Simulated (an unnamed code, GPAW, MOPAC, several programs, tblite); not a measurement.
# HfOS (Janus 2H monolayer) from semi-empirical methods to plane-wave DFT

HfOS (Janus 2H monolayer), relaxed with r2SCAN in the unnamed code, was computed with several methods. In-plane lattice: a = 3.298 Å, b = 3.298 Å, γ = 120.0°; thickness between the outer nuclei 2.68 Å. Around Hf lie 3 O at 2.14 Å and 3 S at 2.55 Å; around O lie 3 Hf at 2.14 Å and 1 S at 2.68 Å; around S lie 3 Hf at 2.55 Å and 1 O at 2.68 Å. No spin polarisation and no zero-point or thermal motion; the cell was built from a prototype and may be hypothetical.

```
CELL_PARAMETERS angstrom
3.29834 0.00000 0.00000
-1.64917 2.85645 0.00000
0.00000 0.00000 30.30424
ATOMIC_POSITIONS crystal
Hf 0.33333 0.66667 0.30482
O 0.66667 0.33333 0.33734
S 0.66667 0.33333 0.24881
```
The sheet repeats along a and b alone.

Gaps and times are for a single point on this cell. Times are rough, from shared hosts (Arm Neoverse V2), and each method has its own mesh and cell size. PM6 (MOPAC), PM7 (MOPAC), GFN1-xTB (tblite), GFN2-xTB (tblite) treat a cluster of cells at its zone centre, which samples few k points: where these miss a band edge, the gap comes out too large for that reason alone. Gaps from k meshes are read at a limited set of points (mesh, symmetry points, PBE's band edges), so each method's own least gap may be somewhat smaller. xTB and the PM methods were fitted mostly to molecules, and can miss a solid's gap by electronvolts. Minimal bases can be far off for gaps. GLLB-SC's gap includes the derivative discontinuity. d marks a direct gap, i an indirect one (no mark: not told apart).

| method | kind | gap (eV) | atoms computed | processor time |
| --- | --- | --- | --- | --- |
| GFN1-xTB (tblite) | tight binding | 1.12 | 27 | – |
| GFN2-xTB (tblite) | tight binding | 0.60 | 27 | – |
| PM7 (MOPAC) | semi-empirical | 7.20 | 27 | – |
| light PBE (260 eV and a coarse mesh) | light plane-wave | 1.26 i | 3 | 5 s |
| PM6 (MOPAC) | semi-empirical | 4.56 | 27 | – |
| PBE | semilocal | 1.26 i | 3 | 18 s |
| PBE/single zeta (GPAW) | small basis | 1.20 i | 3 | – |
| r2SCAN | semilocal | 1.57 i | 3 | 46 s |
| GLLB-SC (GPAW) | model potential | 2.26 | 3 | – |

Against r2SCAN (1.57 eV) and with closed or daggered gaps left aside, the nearest gap at the points sampled is that of light PBE (260 eV and a coarse mesh) (-0.31 eV) and the farthest that of PM7 (MOPAC) (+5.63 eV). r2SCAN is only a yardstick of convenience: semilocal gaps usually lie below measured ones, which GLLB-SC and hybrids aim to mend.

No spin-orbit coupling is included; it can move band edges with weight on the heavy atoms by tenths of an eV.
